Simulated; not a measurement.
# InGa5As6: properties of a relaxed candidate, part 3 of 4

This session takes a relaxed cell of InGa5As6 and sets out to see whether it has a gap, which orbitals make up the states near it and how charge is shared, tighten the relaxation and compute its phonons.

DFT PBE, scalar-relativistic, plane waves, PAW. Earlier steps stand in the parts before.

### 4 Variant: mp_grid.shift [0.5, 0.5, 0.5], occupations.method methfessel_paxton, occupations.width 0.1

The input, input.yaml:

```yaml
crystal:
  lattice:
    - [4.1097933, 0.0, 0.0]
    - [0.0, 4.1097933, 0.0]
    - [0.0, 0.0, 17.5117382]
  atoms:
    - { symbol: In, position: [0.5, 0.5, 0.5] }
    - { symbol: Ga, position: [0.0, 0.0, 0.0] }
    - { symbol: Ga, position: [0.5, 0.5, 0.162448] }
    - { symbol: Ga, position: [0.0, 0.0, 0.324987] }
    - { symbol: Ga, position: [0.0, 0.0, 0.675013] }
    - { symbol: Ga, position: [0.5, 0.5, 0.837552] }
    - { symbol: As, position: [0.5, 0.0, 0.243662] }
    - { symbol: As, position: [0.0, 0.5, 0.40556] }
    - { symbol: As, position: [0.5, 0.0, 0.59444] }
    - { symbol: As, position: [0.0, 0.5, 0.756338] }
    - { symbol: As, position: [0.5, 0.0, 0.918787] }
    - { symbol: As, position: [0.0, 0.5, 0.081213] }
basis:
  ecutwfc: 420
kpoints:
  mp_grid: { grid: [10, 10, 2], shift: [0.5, 0.5, 0.5] }
hamiltonian:
  xc: pbe
scf:
  occupations: { method: methfessel_paxton, width: 0.1 }
output:
  forces: true
  eigenvalues: true
  stress: true
relax:
  adjacent_minimum: "off"
  f_tol: 0.001
  max_steps: 60
  cell: { stress_tol: 0.01 }
```

Launch:

```console
$ dft run input.yaml --threads 4 --pin off --max-ram 8192MiB --backend cpu --events-out ev --progress --plain --runs-dir out
```

The program printed:

```text
Warning: RAYON_NUM_THREADS=4 ignored (pool sized by the plan → 4); use --threads N
[... 10 set-up lines as earlier in the session ...]
Crystal: 12 atoms, lattice volume = 295.780 Å³
Basis set: ecut = 420 eV, 5779 PW (Γ), exchange–correlation on 60×60×240 points (8 copies of the dense FFT grid, shifted against one another)
Bands: 101, of which v1, the nominal top of the filled ones, is band 84 counted from 1 (83 counted from 0)
[... 2 set-up lines as earlier in the session ...]
k-points: 15 of 200 (time reversal used)
[... 10 set-up lines as earlier in the session ...]
SCF iter   1: F=—  HF=-53653.657510 eV  |F-HF|=—  |Δ(HF+E_count)|=         —  Δρ=1.96e-3  dr2=2.46e-2  ethr=1.77e-3  ⟨swp⟩=5.7  Hψ=5352  notcnv=0  defer=6
preconditioner: auto → Resta (q_TF=auto, 2.483 Å⁻¹)  ε∞=3.5  [insulator: Δε(μ)=0.972 eV  Ē_g=14.200 eV  σ=0.100 eV  W_gap=1.00  n_scr=84 (ndim 8)  ℏωp=22.4 eV  f_vac=0.104  D(μ)=-0.00/eV (n_scr^D=0)  ε∞_Penn≈3.5]
SCF iter   2: F=—  HF=-53653.647505 eV  |F-HF|=—  |Δ(HF+E_count)|=   1.00e-2  S|Δr|=    0.00e0  Δρ=1.12e-3  dr2=5.85e-3  ethr=1.47e-5  ⟨swp⟩=2.0  Hψ=2265  notcnv=0  defer=6
SCF iter   3: F=—  HF=-53653.646686 eV  |F-HF|=—  |Δ(HF+E_count)|=   8.19e-4  S|Δr|=    0.00e0  Δρ=4.90e-4  dr2=1.54e-3  ethr=3.48e-6  ⟨swp⟩=2.0  Hψ=2177  notcnv=0  defer=6
SCF iter   4: F=—  HF=-53653.646762 eV  |F-HF|=—  |Δ(HF+E_count)|=   7.63e-5  S|Δr|=    0.00e0  Δρ=1.98e-4  dr2=1.87e-4  ethr=9.17e-7  ⟨swp⟩=2.5  Hψ=2005  notcnv=0  defer=6
SCF iter   5: F=—  HF=-53653.646881 eV  |F-HF|=—  |Δ(HF+E_count)|=   1.19e-4  S|Δr|=    0.00e0  Δρ=7.49e-5  dr2=5.37e-5  ethr=1.11e-7  ⟨swp⟩=2.0  Hψ=2238  notcnv=0  defer=6
SCF iter   6: F=—  HF=-53653.646986 eV  |F-HF|=—  |Δ(HF+E_count)|=   1.05e-4  S|Δr|=    0.00e0  Δρ=4.12e-5  dr2=1.90e-5  ethr=3.20e-8  ⟨swp⟩=2.0  Hψ=2327  notcnv=0  defer=6
SCF iter   7: F=—  HF=-53653.646990 eV  |F-HF|=—  |Δ(HF+E_count)|=   4.29e-6  S|Δr|=    0.00e0  Δρ=1.52e-5  dr2=6.67e-7  ethr=1.13e-8  ⟨swp⟩=2.0  Hψ=2177  notcnv=0  defer=6
SCF iter   8: F=-53653.646992 eV  HF=-53653.646992 eV  |F-HF|=1.02e-7  |Δ(HF+E_count)|=   1.68e-6  S|Δr|=    0.00e0  Δρ=4.71e-6  dr2=7.54e-8  ethr=5.95e-11  ⟨swp⟩=8.0  Hψ=7548  notcnv=0
SCF 1 converged in 8 iterations: F = -53653.646992 eV  dr2 = 7.54e-8
relax step   1: F+E_penalty+E_count = -53653.64699211 eV  Δ(F+E_penalty+E_count) = +0.000e0 eV  max|allowed force component| = 9.740e-3 eV/Å  Δτ_max = 0.0000 Å  P = -0.013 GPa  Ω = 295.780 Å³  (8 SCF iters, dr2 threshold 1.00e-7 eV, accepted)
Crystal: 12 atoms, lattice volume = 295.662 Å³
Basis set: ecut = 420 eV, 5787 PW (Γ), exchange–correlation on 60×60×240 points (8 copies of the dense FFT grid, shifted against one another)
[... 2 set-up lines as earlier in the session ...]
iter 1 solved again at ethr=5.68e-8 eV; its pass at ethr=3.10e-3 eV (dr2=9.54e-5 eV) is discarded
SCF iter   1: F=—  HF=-53653.646952 eV  |F-HF|=—  |Δ(HF+E_count)|=         —  Δρ=3.08e-4  dr2=9.79e-5  ethr=5.68e-8  ⟨swp⟩=2.9  Hψ=6280  notcnv=0
preconditioner: auto → Resta (q_TF=auto, 2.483 Å⁻¹)  ε∞=3.5  [insulator: Δε(μ)=0.980 eV  Ē_g=14.190 eV  σ=0.100 eV  W_gap=1.00  n_scr=84 (ndim 8)  ℏωp=22.4 eV  f_vac=0.094  D(μ)=-0.00/eV (n_scr^D=0)  ε∞_Penn≈3.5]
SCF iter   2: F=—  HF=-53653.646939 eV  |F-HF|=—  |Δ(HF+E_count)|=   1.29e-5  S|Δr|=    0.00e0  Δρ=1.57e-4  dr2=2.84e-5  ethr=5.68e-8  ⟨swp⟩=2.0  Hψ=1658  notcnv=0
SCF iter   3: F=—  HF=-53653.646936 eV  |F-HF|=—  |Δ(HF+E_count)|=   2.94e-6  S|Δr|=    0.00e0  Δρ=2.07e-5  dr2=3.99e-6  ethr=1.69e-8  ⟨swp⟩=2.1  Hψ=2338  notcnv=0
SCF iter   4: F=—  HF=-53653.647022 eV  |F-HF|=—  |Δ(HF+E_count)|=   8.57e-5  S|Δr|=    0.00e0  Δρ=7.34e-6  dr2=1.16e-6  ethr=2.37e-9  ⟨swp⟩=2.0  Hψ=2470  notcnv=0
SCF iter   5: F=—  HF=-53653.647022 eV  |F-HF|=—  |Δ(HF+E_count)|=   2.91e-8  S|Δr|=    0.00e0  Δρ=3.51e-6  dr2=7.41e-8  ethr=6.89e-10  ⟨swp⟩=1.2  Hψ=1521  notcnv=0
SCF iter   6: F=—  HF=-53653.647022 eV  |F-HF|=—  |Δ(HF+E_count)|=   1.98e-8  S|Δr|=    0.00e0  Δρ=1.36e-6  dr2=1.03e-8  ethr=4.41e-11  ⟨swp⟩=2.0  Hψ=2475  notcnv=0
SCF iter   7: F=-53653.647022 eV  HF=-53653.647022 eV  |F-HF|=6.69e-10  |Δ(HF+E_count)|=   9.40e-9  S|Δr|=    0.00e0  Δρ=5.56e-7  dr2=1.06e-9  ethr=3.53e-12  ⟨swp⟩=4.0  Hψ=5055  notcnv=0
SCF 2 converged in 7 iterations: F = -53653.647022 eV  dr2 = 1.06e-9
relax step   2: F+E_penalty+E_count = -53653.64702214 eV  Δ(F+E_penalty+E_count) = -3.004e-5 eV  max|allowed force component| = 1.338e-2 eV/Å  Δτ_max = 0.0045 Å  P = +0.014 GPa  Ω = 295.662 Å³  energy of the carried Pulay correction = +2.377e-5 eV  (7 SCF iters, dr2 threshold 5.93e-9 eV, accepted)
Crystal: 12 atoms, lattice volume = 295.723 Å³
iter 1 solved again at ethr=1.33e-8 eV; its pass at ethr=3.10e-3 eV (dr2=2.23e-5 eV) is discarded
SCF iter   1: F=—  HF=-53653.646978 eV  |F-HF|=—  |Δ(HF+E_count)|=         —  Δρ=1.47e-4  dr2=2.29e-5  ethr=1.33e-8  ⟨swp⟩=2.2  Hψ=5299  notcnv=0
preconditioner: auto → Resta (q_TF=auto, 2.483 Å⁻¹)  ε∞=3.5  [insulator: Δε(μ)=0.979 eV  Ē_g=14.189 eV  σ=0.100 eV  W_gap=1.00  n_scr=84 (ndim 8)  ℏωp=22.4 eV  f_vac=0.095  D(μ)=-0.00/eV (n_scr^D=0)  ε∞_Penn≈3.5]
SCF iter   2: F=—  HF=-53653.646971 eV  |F-HF|=—  |Δ(HF+E_count)|=   7.51e-6  S|Δr|=    0.00e0  Δρ=7.54e-5  dr2=6.65e-6  ethr=1.33e-8  ⟨swp⟩=1.9  Hψ=1541  notcnv=0
SCF iter   3: F=—  HF=-53653.647051 eV  |F-HF|=—  |Δ(HF+E_count)|=   8.00e-5  S|Δr|=    0.00e0  Δρ=1.09e-5  dr2=1.26e-6  ethr=3.96e-9  ⟨swp⟩=2.2  Hψ=2438  notcnv=0
SCF iter   4: F=—  HF=-53653.647051 eV  |F-HF|=—  |Δ(HF+E_count)|=   9.34e-8  S|Δr|=    0.00e0  Δρ=4.03e-6  dr2=2.09e-7  ethr=7.52e-10  ⟨swp⟩=2.3  Hψ=2067  notcnv=0
SCF iter   5: F=—  HF=-53653.647051 eV  |F-HF|=—  |Δ(HF+E_count)|=  2.62e-10  S|Δr|=    0.00e0  Δρ=1.63e-6  dr2=9.86e-9  ethr=6.66e-12  ⟨swp⟩=3.0  Hψ=5627  notcnv=0
SCF iter   6: F=-53653.647051 eV  HF=-53653.647051 eV  |F-HF|=1.50e-9  |Δ(HF+E_count)|=   1.70e-9  S|Δr|=    0.00e0  Δρ=6.08e-7  dr2=1.72e-9  ethr=5.87e-12  ⟨swp⟩=4.0  Hψ=5166  notcnv=0
SCF 3 converged in 6 iterations: F = -53653.647051 eV  dr2 = 1.72e-9
relax step   3: F+E_penalty+E_count = -53653.64705063 eV  Δ(F+E_penalty+E_count) = -2.848e-5 eV  max|allowed force component| = 5.551e-4 eV/Å  Δτ_max = 0.0022 Å  P = +0.000 GPa  Ω = 295.723 Å³  energy of the carried Pulay correction = +1.154e-5 eV  (6 SCF iters, dr2 threshold 1.12e-8 eV, accepted)
[... 1 set-up line as earlier in the session ...]
iter 1 solved again at ethr=3.01e-7 eV; its pass at ethr=3.10e-3 eV (dr2=5.06e-4 eV) is discarded
SCF iter   1: F=—  HF=-53653.646868 eV  |F-HF|=—  |Δ(HF+E_count)|=         —  Δρ=3.36e-5  dr2=7.33e-8  ethr=3.01e-7  ⟨swp⟩=2.5  Hψ=8519  notcnv=0
eigensolver tolerance schedule: the retry pair's looser diagonalisation over-reported the residual by 6901.13 of it (diagonalisation noise at 2.03 of the residual, at the tolerance the schedule requests for it); recorded, not acted on — ethr = c·dr2/N_el stays at c = 1.0e-1
preconditioner: auto → Resta (q_TF=auto, 2.483 Å⁻¹)  ε∞=3.5  [insulator: Δε(μ)=0.979 eV  Ē_g=14.189 eV  σ=0.100 eV  W_gap=1.00  n_scr=84 (ndim 8)  ℏωp=22.4 eV  f_vac=0.094  D(μ)=-0.00/eV (n_scr^D=0)  ε∞_Penn≈3.5]
SCF iter   2: F=—  HF=-53653.647012 eV  |F-HF|=—  |Δ(HF+E_count)|=   1.44e-4  S|Δr|=    0.00e0  Δρ=1.70e-5  dr2=1.96e-8  ethr=4.36e-11  ⟨swp⟩=3.0  Hψ=3082  notcnv=0
SCF iter   3: F=—  HF=-53653.647035 eV  |F-HF|=—  |Δ(HF+E_count)|=   2.25e-5  S|Δr|=    0.00e0  Δρ=3.49e-6  dr2=3.93e-9  ethr=1.17e-11  ⟨swp⟩=2.0  Hψ=2322  notcnv=0
SCF iter   4: F=—  HF=-53653.647035 eV  |F-HF|=—  |Δ(HF+E_count)|=   8.89e-7  S|Δr|=    0.00e0  Δρ=3.46e-7  dr2=2.05e-10  ethr=2.34e-12  ⟨swp⟩=2.0  Hψ=2315  notcnv=0
SCF iter   5: F=—  HF=-53653.647036 eV  |F-HF|=—  |Δ(HF+E_count)|=   3.49e-9  S|Δr|=    0.00e0  Δρ=1.09e-7  dr2=6.77e-11  ethr=1.00e-12  ⟨swp⟩=1.0  Hψ=1515  notcnv=0
SCF iter   6: F=—  HF=-53653.647036 eV  |F-HF|=—  |Δ(HF+E_count)|=  1.67e-10  S|Δr|=    0.00e0  Δρ=5.94e-8  dr2=3.75e-11  ethr=1.00e-12  ⟨swp⟩=1.0  Hψ=1515  notcnv=0
SCF iter   7: F=-53653.647036 eV  HF=-53653.647036 eV  |F-HF|=1.46e-11  |Δ(HF+E_count)|=  5.82e-11  S|Δr|=    0.00e0  Δρ=3.27e-8  dr2=2.19e-12  ethr=1.00e-12  ⟨swp⟩=4.1  Hψ=6396  notcnv=0
SCF 4 converged in 7 iterations: F = -53653.647036 eV  dr2 = 2.19e-12
relax step   4: F+E_penalty+E_count = -53653.64703550 eV  Δ(F+E_penalty+E_count) = +1.513e-5 eV  max|allowed force component| = 5.577e-4 eV/Å  Δτ_max = 0.0000 Å  P = +0.000 GPa  Ω = 295.723 Å³  stress off target by 1.18e-4 GPa  SCF on the basis re-selected at this cell (its energy is not comparable with the rows above)  (7 SCF iters)
basis re-selected at this cell: Δ(F+E_penalty+E_count) = +1.513e-5 eV, ΔP = +0.000 GPa vs the last step (what re-selecting the basis moved, of the pressure what is left beyond the Pulay correction that the steps carried, after the strain that the cell walked since its last selection, with what the two solves' SCF thresholds leave and, on support functions, any second-order correction that the steps lacked; it is no measure of the basis error at this ecutwfc). This SCF's stress stands 1.18e-4 GPa from its target on what of the cell is left free (relax.cell.stress_tol is 1.00e-2 GPa) and its largest allowed force component is 5.58e-4 eV/Å (relax.f_tol is 1.00e-3 eV/Å): within both
SCF converged after 7 iterations
Stability not checked: this state was not tested for a lower state beside it, because cold or Methfessel-Paxton smearing, or corrected tetrahedra, fill the levels in a way that the test cannot read (fill_not_monotonic; see scf.lower_state_search)
Free energy (F): -53653.647036 eV
Harris-Foulkes:  -53653.647036 eV  (|F-HF|=1.46e-11)
Internal energy: -53653.647036 eV  (E = F + TS)
E sigma→0 (E₀):  -53653.647036 eV
Fermi energy:    7.912641 eV
Step filling:    the computed levels leave a gap of 0.9785 eV = 9.8 smearing widths at the electron count; against every level under it full and every level over it empty, smearing changes F+E_penalty+E_count by +8.70e-11 meV and its σ→0 estimate by -9.74e-10 meV
--- Per-component energies (eV) ---
  E_band       = -1969.256418
  E_kinetic    = 1436.093919
  E_local      = -23516.427150  (includes V_loc(G=0)·N_el)
  E_nonlocal   = -1532.209307
  E_hartree    = 11737.854692
  E_xc         = -1032.894764
  E_vxc        = -860.652536  (∫ρ·V_xc dr)
  E_paw        = -25112.843316  (= ΣΔE_a)
  E_vpaw       = -971.770063  (= ΣTr[D̂ρ^β])
  E_aug_tail   = -0.000514  (compensation charges beyond the density's cutoff)
  E_ewald      = -15633.220596
  E_smearing   = 0.000000  (= −TS)
  E_closure    = -0.000000  (closes the sum)
  Σ components = -53653.647036   (vs F -53653.647036, Δ=0.00e0)
--- Forces (eV/Å), atoms counted from 1 ---
  atom   1  In    -0.00000000     0.00000000     0.00000000
  atom   2  Ga    -0.00000000     0.00000000     0.00000000
  atom   3  Ga    -0.00000000     0.00000000    -0.00001851
  atom   4  Ga    -0.00000000     0.00000000     0.00055771
  atom   5  Ga    -0.00000000     0.00000000    -0.00055771
  atom   6  Ga    -0.00000000     0.00000000     0.00001851
  atom   7  As     0.00000000    -0.00000000    -0.00015747
  atom   8  As     0.00000000    -0.00000000    -0.00041818
  atom   9  As     0.00000000    -0.00000000     0.00041818
  atom  10  As     0.00000000    -0.00000000     0.00015747
  atom  11  As     0.00000000    -0.00000000    -0.00001116
  atom  12  As     0.00000000    -0.00000000     0.00001116
  max |Σ_I F_I| component: 3.98e-16 eV/Å
--- Stress (GPa, compression-positive) ---
        0.000118       0.000000      -0.000000
        0.000000       0.000118      -0.000000
       -0.000000      -0.000000       0.000029
  P = ⅓ Tr σ = 0.0001 GPa (0.001 kbar)
--- Band table (eV; the first three rows and the last of 15) ---
  k-point 0: bands = ["-27.6397", "-27.6394", "-27.6389", "-27.6388", "-27.6371", "-27.6371", "-27.6365", "-27.6365", "-27.6360", "-27.6360", "-27.6356", "-27.6356", "-27.6313", "-27.6309", "-27.6305", "-27.6304", "-27.6295", "-27.6293", "-27.6287", "-27.6287", "-27.5470", "-27.5469", "-27.5425", "-27.5425", "-27.5372", "-27.5372", "-27.5299", "-27.5297", "-27.5272", "-27.5271", "-7.3312", "-7.3230", "-7.3028", "-7.2748", "-7.2531", "-7.2507", "-7.2472", "-7.2450", "-7.2432", "-7.2337", "-7.2335", "-7.2198", "-7.2194", "-7.2092", "-7.2090", "-7.2071", "-7.2068", "-7.1954", "-7.1877", "-7.1877", "-7.1871", "-7.1816", "-7.1741", "-7.1695", "-7.1665", "-6.9516", "-6.8099", "-6.8081", "-6.7447", "-6.7407", "-4.7496", "-4.5164", "-4.1329", "-3.6244", "-3.0656", "-2.6407", "1.1384", "1.7903", "2.7820", "3.9224", "4.8922", "4.9166", "5.0834", "5.1936", "5.2141", "5.5694", "5.7038", "6.1412", "6.2581", "6.3928", "6.7989", "7.0244", "7.3060", "7.4234", "8.4019", "9.0987", "9.1454", "9.3144", "9.4301", "9.5004", "9.9118", "10.0481", "10.4399", "10.4949", "10.8133", "11.1923", "11.3416", "11.4961", "11.9756", "12.2021", "13.0536"]
  k-point 1: bands = ["-27.6395", "-27.6392", "-27.6387", "-27.6387", "-27.6372", "-27.6371", "-27.6366", "-27.6365", "-27.6361", "-27.6360", "-27.6357", "-27.6356", "-27.6313", "-27.6310", "-27.6305", "-27.6305", "-27.6295", "-27.6293", "-27.6286", "-27.6286", "-27.5470", "-27.5469", "-27.5425", "-27.5424", "-27.5372", "-27.5372", "-27.5298", "-27.5296", "-27.5273", "-27.5272", "-7.3281", "-7.3207", "-7.3022", "-7.2772", "-7.2615", "-7.2570", "-7.2468", "-7.2436", "-7.2398", "-7.2342", "-7.2333", "-7.2223", "-7.2205", "-7.2130", "-7.2102", "-7.2051", "-7.2049", "-7.1928", "-7.1888", "-7.1882", "-7.1856", "-7.1810", "-7.1746", "-7.1703", "-7.1678", "-6.9426", "-6.8245", "-6.8077", "-6.7442", "-6.7415", "-4.6107", "-4.3830", "-4.0129", "-3.5288", "-3.0084", "-2.6251", "1.1688", "1.7036", "2.5099", "3.4344", "4.3616", "4.4717", "4.7639", "5.0437", "5.2121", "5.2964", "5.4592", "5.7716", "6.0100", "6.4605", "6.6699", "7.0098", "7.1172", "7.2418", "8.9467", "9.1302", "9.3574", "9.5815", "9.7538", "10.0465", "10.3605", "10.6489", "10.8472", "11.0369", "11.0756", "11.4448", "11.7730", "11.8579", "11.9462", "12.4399", "12.8813"]
  k-point 2: bands = ["-27.6392", "-27.6390", "-27.6385", "-27.6385", "-27.6372", "-27.6370", "-27.6367", "-27.6365", "-27.6362", "-27.6361", "-27.6358", "-27.6357", "-27.6313", "-27.6310", "-27.6306", "-27.6306", "-27.6293", "-27.6292", "-27.6285", "-27.6285", "-27.5471", "-27.5470", "-27.5425", "-27.5421", "-27.5373", "-27.5372", "-27.5297", "-27.5293", "-27.5273", "-27.5272", "-7.3231", "-7.3176", "-7.3025", "-7.2836", "-7.2741", "-7.2667", "-7.2455", "-7.2416", "-7.2360", "-7.2328", "-7.2322", "-7.2248", "-7.2225", "-7.2176", "-7.2132", "-7.2019", "-7.2018", "-7.1908", "-7.1892", "-7.1885", "-7.1829", "-7.1799", "-7.1752", "-7.1714", "-7.1701", "-6.9302", "-6.8462", "-6.8063", "-6.7498", "-6.7357", "-4.3446", "-4.1307", "-3.7927", "-3.3676", "-2.9386", "-2.6452", "1.2155", "1.5140", "2.0132", "2.6811", "3.4615", "4.0109", "4.2166", "4.5198", "5.2014", "5.2912", "5.5479", "5.9033", "6.0731", "6.3653", "6.5418", "6.6663", "6.8789", "7.0972", "8.8431", "9.2223", "9.3537", "9.5841", "9.7117", "10.0756", "11.1744", "11.5395", "11.6650", "11.8174", "11.8280", "11.9499", "12.0955", "12.2269", "12.5339", "12.6686", "12.9476"]
  k-point 14: bands = ["-27.6380", "-27.6380", "-27.6376", "-27.6376", "-27.6375", "-27.6374", "-27.6369", "-27.6368", "-27.6363", "-27.6360", "-27.6358", "-27.6357", "-27.6315", "-27.6315", "-27.6309", "-27.6309", "-27.6288", "-27.6288", "-27.6281", "-27.6281", "-27.5474", "-27.5471", "-27.5416", "-27.5416", "-27.5376", "-27.5372", "-27.5288", "-27.5288", "-27.5276", "-27.5276", "-7.3341", "-7.3338", "-7.3264", "-7.3263", "-7.3021", "-7.3020", "-7.2223", "-7.2222", "-7.2186", "-7.2181", "-7.2089", "-7.2084", "-7.2077", "-7.2074", "-7.2054", "-7.2020", "-7.1995", "-7.1977", "-7.1959", "-7.1887", "-7.1876", "-7.1811", "-7.1755", "-7.1719", "-7.1710", "-6.9004", "-6.8984", "-6.7829", "-6.7709", "-6.7149", "-2.7275", "-2.6781", "-2.6401", "-2.6366", "-2.4655", "-2.4336", "0.9171", "0.9920", "1.0321", "1.0638", "1.0727", "2.0419", "4.0795", "4.1745", "4.3307", "4.5774", "4.6760", "4.7524", "4.7545", "4.8376", "4.9635", "5.0085", "5.0498", "5.0982", "9.1145", "9.1403", "9.4183", "9.6402", "9.6519", "10.0189", "10.2581", "10.7449", "10.8145", "11.3520", "11.5107", "12.0789", "12.8233", "13.2828", "13.9216", "14.3679", "14.5258"]
--- Relaxed structure (3 steps of the walk, 3 accepted, 1 SCFs on fresh bases) ---
  F+E_penalty+E_count = -53653.64703550 eV   max|allowed force component| = 5.577e-4 eV/Å   (the final SCF, on the basis selected at the relaxed cell)
  cell:  # Å, volume = 295.7230 Å³
    - [4.108897846647161, -3.712394169694505e-36, -2.7842956272708784e-36]
    - [-3.712394169694505e-36, 4.108897846647161, 0.0]
    - [-1.1863821982524622e-35, 0.0, 17.51597643340805]
  atoms:
    - { symbol: In, position: [0.49999999999999994, 0.49999999999999994, 0.49999999999999994] }
    - { symbol: Ga, position: [-1.906818283411459e-36, -2.5133414487828976e-88, 4.3854957747363926e-21] }
    - { symbol: Ga, position: [0.49999999999999994, 0.49999999999999994, 0.16249596427997803] }
    - { symbol: Ga, position: [-2.680223779163146e-35, -3.770183781348654e-88, 0.3251233650441677] }
    - { symbol: Ga, position: [1.420198257484855e-35, 2.7648014396556796e-87, 0.6748766349558323] }
    - { symbol: Ga, position: [0.49999999999999994, 0.49999999999999994, 0.8375040357200219] }
    - { symbol: As, position: [0.49999999999999994, 6.358772508710708e-73, 0.24375036400784628] }
    - { symbol: As, position: [-1.3622309816691464e-35, 0.49999999999999994, 0.40567783124493334] }
    - { symbol: As, position: [0.49999999999999994, 1.550422081780109e-72, 0.5943221687550667] }
    - { symbol: As, position: [1.5666419016508552e-35, 0.49999999999999994, 0.7562496359921537] }
    - { symbol: As, position: [0.49999999999999994, 2.396803063951664e-72, 0.9187647749515024] }
    - { symbol: As, position: [-1.1746000625814584e-36, 0.49999999999999994, 0.08123522504849762] }
```

It took 57 s on 4 threads of Arm Neoverse V2, shared host; peak memory 1.1 GiB.

| run | ending | energy change | pressure (GPa) | gap (eV) | force (eV/Å) | cycles | time |
| --- | --- | --- | --- | --- | --- | --- | --- |
| step 3 | converged | 0 | 0.0 | 0.00 | 0.00 | 28 | 2.5 min |
| variant | converged | -0.7 meV/atom (σ→0) | 0.0 | 0.98 | 0.00 | 28 | 57 s |

Changing the k-point mesh and smearing moves the energy by -0.7 meV/atom (σ→0 values), and a gap of 0.98 eV opens on the mesh and the final volume goes from 295.85 to 295.72 Å³. More than one kind of setting changed, and this run alone doesn't tell their shares apart. A gap read on a mesh depends on which points the mesh holds, and a coarse mesh shifts the density too. Cost: 57 s against 2.5 min.

[end of part 3 of 4]
